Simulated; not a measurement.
**interstitial Si in Si: molecular dynamics**

Aim: see whether the interstitial stays in its void or moves on. The start is relaxed first. Runs: 190 steps of 2 fs under a Langevin thermostat at 1500 K; 200 steps of 2 fs under a Nosé-Hoover thermostat at 2100 K. The host cell (diamond) has 16 atoms; the extra atom is the last.

Method: DFT PBEsol, plane waves, PAW, scalar-relativistic, no spin polarisation.

1 further run of the same task is left out (it didn't finish).

## 1. The structure to begin with

The cell holds 17 atoms (Si17): a = 7.679 Å, b = 7.679 Å, c = 7.679 Å, α = 60.00°, β = 60.00°, γ = 60.00°.

Its coordinates follow in the input file.

## 2. Relaxing the start

File input.yaml:

```yaml
crystal:
  lattice:
    - [0.0, 5.43, 5.43]
    - [5.43, 0.0, 5.43]
    - [5.43, 5.43, 0.0]
  atoms:
    - { symbol: Si, position: [0.0, 0.0, 0.0] }
    - { symbol: Si, position: [0.125, 0.125, 0.125] }
    - { symbol: Si, position: [0.0, 0.0, 0.5] }
    - { symbol: Si, position: [0.125, 0.125, 0.625] }
    - { symbol: Si, position: [0.0, 0.5, 0.0] }
    - { symbol: Si, position: [0.125, 0.625, 0.125] }
    - { symbol: Si, position: [0.0, 0.5, 0.5] }
    - { symbol: Si, position: [0.125, 0.625, 0.625] }
    - { symbol: Si, position: [0.5, 0.0, 0.0] }
    - { symbol: Si, position: [0.625, 0.125, 0.125] }
    - { symbol: Si, position: [0.5, 0.0, 0.5] }
    - { symbol: Si, position: [0.625, 0.125, 0.625] }
    - { symbol: Si, position: [0.5, 0.5, 0.0] }
    - { symbol: Si, position: [0.625, 0.625, 0.125] }
    - { symbol: Si, position: [0.5, 0.5, 0.5] }
    - { symbol: Si, position: [0.625, 0.625, 0.625] }
    - { symbol: Si, position: [0.3705365, 0.3761355, 0.3700734] }
basis:
  ecutwfc: 420.0
kpoints:
  mp_grid: { grid: [2, 2, 2] }
hamiltonian:
  xc: pbesol
  pseudopotentials: { kind: paw, paw: { folder: soft_1 } }
scf:
  occupations: { method: fermi_dirac, width: 0.02 }
  lower_state_search: "off"
relax:
  f_tol: 0.08
  max_steps: 25
  adjacent_minimum: "off"
```

Run with:

```
dft run input.yaml --threads 1 --pin off --max-ram 3072MiB --backend cpu --events-out ev --progress --plain --runs-dir out
```

The program printed:

```text
Warning: <dir> the record states the generating functional pbe (its physics header spells it `PBE`), which answers neither for hamiltonian.xc's functional nor for the pbesol family's — results may be inconsistent (PPs are generated against a specific XC)
Warning: RAYON_NUM_THREADS=1 ignored (pool sized by the plan → 1); use --threads N
Engine: dft, aarch64-unknown-linux-gnu
Pseudopotentials: kind: paw
Pseudopotential: Si, paw, valence charge 4, recommended cutoff 420 eV (normal), <dir>
Functional definition: PBEsol
  exchange = pbesol_x
  correlation = pbesol_c
Crystal: 17 atoms, lattice volume = 320.206 Å³
Basis set: ecut = 420 eV, 6231 PW (Γ), exchange–correlation on 108×108×108 points (8 copies of the dense FFT grid, shifted against one another)
Bands: 51, of which v1, the nominal top of the filled ones, is band 34 counted from 1 (33 counted from 0)
Symmetry: 1 space group operations
Space group: P1 (ITA 1), of the structure as read, at distance tolerance 6.8e-5 Å
k-points: 8
Non-local potential: Si, projectors of the file, l = 0: 2, l = 1: 2, l = 2: 1
PAW form: soft (Blöchl's): semilocal exchange-correlation on the pseudo side does not see the compensation charge
PAW frozen core: Si, regenerated for the run's functional, and the local potential with it (the file was generated under x = pbe(κ = 0.804, μ = 0.2195149727645171), c = pbe(β = 0.06672455060314922))
PAW one-centre angular grid: Si, 110 points (default); XC on 64 Gauss nodes
Initial density: superposition of atomic densities (chi_scale 0.1, normalization cell)
Initial wavefunctions: pseudopotential atomic-orbital guess
Functional: x = pbesol(κ = 0.804, μ = 0.12345679012345678), c = pbesol(β = 0.046)
SCF iter   1: F=—  HF=-10563.474739 eV  |F-HF|=—  |Δ(HF+E_count)|=         —  Δρ=4.49e-2  dr2=6.59e0  ethr=3.10e-3  ⟨swp⟩=9.1  Hψ=2369  notcnv=0  defer=25
preconditioner: auto → Resta (q_TF=auto, 2.107 Å⁻¹)  ε∞=5.5  [insulator: Δε(μ)=0.088 eV  Ē_g=8.111 eV  σ=0.020 eV  W_gap=0.63  n_scr=58 (ndim 8)  ℏωp=17.1 eV  f_vac=0.000  D(μ)=8.76/eV (n_scr^D=58)  ε∞_Penn≈5.5]
SCF iter   2: F=—  HF=-10562.093092 eV  |F-HF|=—  |Δ(HF+E_count)|=    1.38e0  Δρ=2.53e-2  dr2=2.04e0  ethr=3.10e-3  ⟨swp⟩=3.5  Hψ=743  notcnv=0  defer=65
SCF iter   3: F=—  HF=-10561.495782 eV  |F-HF|=—  |Δ(HF+E_count)|=   5.97e-1  Δρ=2.26e-3  dr2=2.90e-2  ethr=2.99e-3  ⟨swp⟩=3.0  Hψ=662  notcnv=0  defer=67
SCF iter   4: F=—  HF=-10561.498608 eV  |F-HF|=—  |Δ(HF+E_count)|=   2.83e-3  Δρ=9.86e-4  dr2=3.67e-3  ethr=4.27e-5  ⟨swp⟩=3.9  Hψ=687  notcnv=0  defer=77
SCF iter   5: F=—  HF=-10561.500764 eV  |F-HF|=—  |Δ(HF+E_count)|=   2.16e-3  Δρ=1.45e-4  dr2=1.81e-4  ethr=5.40e-6  ⟨swp⟩=2.1  Hψ=536  notcnv=0  defer=77
SCF iter   6: F=-10561.500808 eV  HF=-10561.500808 eV  |F-HF|=3.44e-8  |Δ(HF+E_count)|=   4.38e-5  Δρ=2.78e-5  dr2=3.01e-6  ethr=1.47e-7  ⟨swp⟩=2.9  Hψ=1464  notcnv=0
SCF 1 converged in 6 iterations: F = -10561.500808 eV  dr2 = 3.01e-6
relax step   1: F+E_penalty+E_count = -10561.50080819 eV  Δ(F+E_penalty+E_count) = +0.000e0 eV  max|allowed force component| = 6.475e-1 eV/Å  Δτ_max = 0.0000 Å  (6 SCF iters, dr2 threshold 1.00e-4 eV, accepted)
Initial density: handed on by an earlier stage of this run
Initial wavefunctions: those handed on with the density
iter 1 solved again at ethr=6.20e-5 eV; its pass at ethr=3.10e-3 eV (dr2=4.22e-2 eV) is discarded
SCF iter   1: F=—  HF=-10561.625347 eV  |F-HF|=—  |Δ(HF+E_count)|=         —  Δρ=2.11e-3  dr2=4.91e-2  ethr=6.20e-5  ⟨swp⟩=2.2  Hψ=1268  notcnv=0  defer=77
preconditioner: auto → Resta (q_TF=auto, 2.107 Å⁻¹)  ε∞=5.6  [insulator: Δε(μ)=0.226 eV  Ē_g=7.953 eV  σ=0.020 eV  W_gap=0.69  n_scr=58 (ndim 8)  ℏωp=17.1 eV  f_vac=0.000  D(μ)=8.86/eV (n_scr^D=58)  ε∞_Penn≈5.6]
SCF iter   2: F=—  HF=-10561.615922 eV  |F-HF|=—  |Δ(HF+E_count)|=   9.43e-3  Δρ=8.18e-4  dr2=2.66e-3  ethr=6.20e-5  ⟨swp⟩=3.0  Hψ=587  notcnv=0  defer=77
SCF iter   3: F=—  HF=-10561.615414 eV  |F-HF|=—  |Δ(HF+E_count)|=   5.08e-4  Δρ=2.97e-4  dr2=2.41e-4  ethr=3.92e-6  ⟨swp⟩=2.1  Hψ=489  notcnv=0  defer=77
SCF iter   4: F=-10561.615383 eV  HF=-10561.615384 eV  |F-HF|=1.42e-6  |Δ(HF+E_count)|=   2.99e-5  Δρ=3.39e-5  dr2=5.76e-6  ethr=3.85e-8  ⟨swp⟩=3.5  Hψ=1478  notcnv=0
SCF 2 converged in 4 iterations: F = -10561.615383 eV  dr2 = 5.76e-6
relax step   2: F+E_penalty+E_count = -10561.61538292 eV  Δ(F+E_penalty+E_count) = -1.146e-1 eV  max|allowed force component| = 2.200e-1 eV/Å  Δτ_max = 0.0311 Å  (4 SCF iters, dr2 threshold 2.62e-5 eV, accepted)
SCF iter   1: F=—  HF=-10561.636101 eV  |F-HF|=—  |Δ(HF+E_count)|=         —  Δρ=1.49e-3  dr2=1.97e-2  ethr=4.10e-4  ⟨swp⟩=4.1  Hψ=986  notcnv=0  defer=77
preconditioner: auto → Resta (q_TF=auto, 2.107 Å⁻¹)  ε∞=5.6  [insulator: Δε(μ)=0.243 eV  Ē_g=7.947 eV  σ=0.020 eV  W_gap=0.72  n_scr=58 (ndim 8)  ℏωp=17.1 eV  f_vac=0.000  D(μ)=9.49/eV (n_scr^D=64)  ε∞_Penn≈5.6]
SCF iter   2: F=—  HF=-10561.632301 eV  |F-HF|=—  |Δ(HF+E_count)|=   3.80e-3  Δρ=6.49e-4  dr2=1.31e-3  ethr=2.89e-5  ⟨swp⟩=3.0  Hψ=608  notcnv=0  defer=77
SCF iter   3: F=—  HF=-10561.632046 eV  |F-HF|=—  |Δ(HF+E_count)|=   2.55e-4  Δρ=2.27e-4  dr2=1.16e-4  ethr=1.93e-6  ⟨swp⟩=2.2  Hψ=515  notcnv=0  defer=77
SCF iter   4: F=—  HF=-10561.632027 eV  |F-HF|=—  |Δ(HF+E_count)|=   1.90e-5  Δρ=2.27e-5  dr2=1.70e-6  ethr=1.71e-7  ⟨swp⟩=2.6  Hψ=599  notcnv=0  defer=77
SCF iter   5: F=—  HF=-10561.631988 eV  |F-HF|=—  |Δ(HF+E_count)|=   3.91e-5  Δρ=4.63e-6  dr2=1.28e-7  ethr=1.47e-10  ⟨swp⟩=5.0  Hψ=1464  notcnv=0
SCF iter   6: F=-10561.631988 eV  HF=-10561.631988 eV  |F-HF|=7.24e-10  |Δ(HF+E_count)|=   1.77e-8  Δρ=1.34e-6  dr2=9.40e-9  ethr=1.47e-10  ⟨swp⟩=4.0  Hψ=1198  notcnv=0
SCF 3 converged in 6 iterations: F = -10561.631988 eV  dr2 = 9.40e-9
relax step   3: F+E_penalty+E_count = -10561.63198791 eV  Δ(F+E_penalty+E_count) = -1.660e-2 eV  max|allowed force component| = 2.531e-2 eV/Å  Δτ_max = 0.0428 Å  (6 SCF iters, accepted)
SCF converged after 6 iterations
Free energy (F): -10561.631988 eV
Harris-Foulkes:  -10561.631988 eV  (|F-HF|=7.24e-10)
Internal energy: -10561.620485 eV  (E = F + TS)
E sigma→0 (E₀):  -10561.626236 eV
Entropy (-TS):   -0.011503 eV (-0.677 meV/atom)
Fermi energy:    7.203684 eV
--- Per-component energies (eV) ---
  E_band       = 108.766086
  E_kinetic    = 703.136169
  E_local      = -404.879676  (includes V_loc(G=0)·N_el)
  E_nonlocal   = 390.198688
  E_hartree    = 133.410409
  E_xc         = -956.321078
  E_vxc        = -819.982735  (∫ρ·V_xc dr)
  E_paw        = -8461.173928  (= ΣΔE_a)
  E_vpaw       = -26.527945  (= ΣTr[D̂ρ^β])
  E_aug_tail   = 0.000643  (compensation charges beyond the density's cutoff)
  E_ewald      = -1966.528243
  E_core_change = 0.536532  (= ΣΔE_core)
  E_smearing   = -0.011503  (= −TS)
  E_closure    = -0.000000  (closes the sum)
  Σ components = -10561.631988   (vs F -10561.631988, Δ=0.00e0)
--- Forces (eV/Å), atoms counted from 1 ---
  atom   1  Si     0.00287367     0.01491168     0.00189435
  atom   2  Si     0.00107655     0.00240963     0.00097227
  atom   3  Si    -0.00908038     0.00069182     0.02181166
  atom   4  Si    -0.00548873    -0.01266931     0.00367249
  atom   5  Si     0.00041338     0.02530764    -0.00046288
  atom   6  Si    -0.00527267     0.01128156    -0.00469521
  atom   7  Si     0.01244505    -0.00878621    -0.01065830
  atom   8  Si    -0.00122260    -0.01252067    -0.00425676
  atom   9  Si     0.02204463     0.00143076    -0.00921334
  atom  10  Si     0.00415811    -0.01264868    -0.00489019
  atom  11  Si    -0.00509231     0.00661939    -0.00515932
  atom  12  Si    -0.00505404    -0.00123486    -0.00442957
  atom  13  Si    -0.01100955    -0.00920196     0.01287384
  atom  14  Si    -0.00486176    -0.01249952    -0.00137497
  atom  15  Si     0.00130442     0.00123637     0.00129149
  atom  16  Si     0.00034578    -0.00026021     0.00049421
  atom  17  Si     0.00242208     0.00593435     0.00213193
  max |Σ_I F_I| component: 1.79e-6 eV/Å
--- Relaxed structure (3 steps of the walk, 3 accepted, 0 SCFs on fresh bases) ---
  F+E_penalty+E_count = -10561.63198791 eV   max|allowed force component| = 2.531e-2 eV/Å
  atoms:
    - { symbol: Si, position: [4.765700047761642e-5, 0.000978767879465205, -2.0799754169273854e-5] }
    - { symbol: Si, position: [0.12471753127095955, 0.1251131936121355, 0.12468298067580366] }
    - { symbol: Si, position: [3.6975640467884854e-5, 0.00045098310982376636, 0.49833822465519867] }
    - { symbol: Si, position: [0.12183637573340654, 0.12198657829311942, 0.6276469557399796] }
    - { symbol: Si, position: [-0.00010975041136890296, 0.498702029873155, -0.00015568124125409089] }
    - { symbol: Si, position: [0.12126137383314195, 0.628535007368878, 0.12124960167782173] }
    - { symbol: Si, position: [-0.00621479841006467, 0.5021802499794101, 0.5013346443740112] }
    - { symbol: Si, position: [0.1220738082912553, 0.6279611212117908, 0.6275007759322705] }
    - { symbol: Si, position: [0.4983677269506283, 0.00044898967917295085, -1.0713804630024804e-5] }
    - { symbol: Si, position: [0.6277059153575417, 0.12195213615683931, 0.12179001814373192] }
    - { symbol: Si, position: [0.5019746893825549, -0.006501155239756584, 0.5019226017792059] }
    - { symbol: Si, position: [0.6276934128492537, 0.12221130827020471, 0.6276568964300938] }
    - { symbol: Si, position: [0.5013502162378215, 0.502143951423132, -0.006187621994769188] }
    - { symbol: Si, position: [0.6275353058017166, 0.6279589413426416, 0.12205083987293885] }
    - { symbol: Si, position: [0.5021396876923746, 0.5022668594941423, 0.5021153762421182] }
    - { symbol: Si, position: [0.625150545773654, 0.6248456661303069, 0.625180478038412] }
    - { symbol: Si, position: [0.37496982700617976, 0.37490087141553974, 0.374978823233237] }
```

Run time: 18 s. Hardware: 1 thread of Arm Neoverse V1, shared host; peak memory 0.49 GiB.

The steps of the relaxation:

| step | energy from step 1 (eV/cell) | largest force component (eV/Å) |
| --- | --- | --- |
| 1 | 0.0000 | 0.6475 |
| 2 | -0.1146 | 0.2200 |
| 3 | -0.1312 | 0.0253 |

Step 1 is the start.

The atom that moved most is Si17, by 0.06 Å.

## 3. Run 1

190 steps of 2 fs under a Langevin thermostat at 1500 K, from the relaxed start.

File input.yaml:

```yaml
crystal:
  lattice:
    - [0.0, 5.43, 5.43]
    - [5.43, 0.0, 5.43]
    - [5.43, 5.43, 0.0]
  atoms:
    - { symbol: Si, position: [4.766e-05, 0.00097877, -2.08e-05] }
    - { symbol: Si, position: [0.12471753, 0.12511319, 0.12468298] }
    - { symbol: Si, position: [3.698e-05, 0.00045098, 0.49833822] }
    - { symbol: Si, position: [0.12183638, 0.12198658, 0.62764696] }
    - { symbol: Si, position: [-0.00010975, 0.49870203, -0.00015568] }
    - { symbol: Si, position: [0.12126137, 0.62853501, 0.1212496] }
    - { symbol: Si, position: [-0.0062148, 0.50218025, 0.50133464] }
    - { symbol: Si, position: [0.12207381, 0.62796112, 0.62750078] }
    - { symbol: Si, position: [0.49836773, 0.00044899, -1.071e-05] }
    - { symbol: Si, position: [0.62770592, 0.12195214, 0.12179002] }
    - { symbol: Si, position: [0.50197469, -0.00650116, 0.5019226] }
    - { symbol: Si, position: [0.62769341, 0.12221131, 0.6276569] }
    - { symbol: Si, position: [0.50135022, 0.50214395, -0.00618762] }
    - { symbol: Si, position: [0.62753531, 0.62795894, 0.12205084] }
    - { symbol: Si, position: [0.50213969, 0.50226686, 0.50211538] }
    - { symbol: Si, position: [0.62515055, 0.62484567, 0.62518048] }
    - { symbol: Si, position: [0.37496983, 0.37490087, 0.37497882] }
basis:
  ecutwfc: 420.0
kpoints:
  mp_grid: { grid: [2, 2, 2] }
hamiltonian:
  xc: pbesol
  pseudopotentials: { kind: paw, paw: { folder: soft_1 } }
scf:
  occupations: { method: fermi_dirac, width: 0.02 }
  lower_state_search: "off"
md:
  timestep: 2
  n_steps: 190
  ensemble: nvt_langevin
  temperature: 1500.0
  initial_velocities: maxwell_boltzmann
  seed: 674121
  friction: 0.005
```

Run with:

```
dft run input.yaml --threads 1 --pin off --max-ram 3072MiB --backend cpu --events-out ev --progress --plain --runs-dir out
```

The program printed, cut to the lines that bear on the results:

```text
Warning: md: disabling space-group detection — thermal motion breaks the input geometry's symmetry, so no spatial operation reduces the k-mesh or symmetrises the density; time reversal is kept, so that k and −k are solved as one point where they differ and the mesh holds both, and exact [...]
Warning: <dir> the record states the generating functional pbe (its physics header spells it `PBE`), which answers neither for hamiltonian.xc's functional nor for the pbesol family's — results may be inconsistent (PPs are generated against a specific XC)
Warning: RAYON_NUM_THREADS=1 ignored (pool sized by the plan → 1); use --threads N
[...]
Pseudopotentials: kind: paw
[...]
md step     0: t =     0.00 fs  T =  1411.8 K  F+E_penalty+E_count = -10561.63198790 eV  E_kin = 3.102240 eV  (8 SCF iters)
[...]
md step     5: t =    10.00 fs  T =  1023.4 K  F+E_penalty+E_count = -10560.48202599 eV  E_kin = 2.248874 eV  (5 SCF iters)
[...]
md step    10: t =    20.00 fs  T =   916.2 K  F+E_penalty+E_count = -10559.68533465 eV  E_kin = 2.013284 eV  (7 SCF iters)
[...]
md step    15: t =    30.00 fs  T =  1151.2 K  F+E_penalty+E_count = -10559.86307784 eV  E_kin = 2.529762 eV  (5 SCF iters)
[...]
md step    20: t =    40.00 fs  T =   736.0 K  F+E_penalty+E_count = -10559.20521150 eV  E_kin = 1.617347 eV  (7 SCF iters)
md step    21: t =    42.00 fs  T =   696.1 K  F+E_penalty+E_count = -10559.14598147 eV  E_kin = 1.529565 eV  (5 SCF iters)
md step    22: t =    44.00 fs  T =   695.2 K  F+E_penalty+E_count = -10559.15118679 eV  E_kin = 1.527537 eV  (5 SCF iters)
```

(Continued in part 2 of 3.)
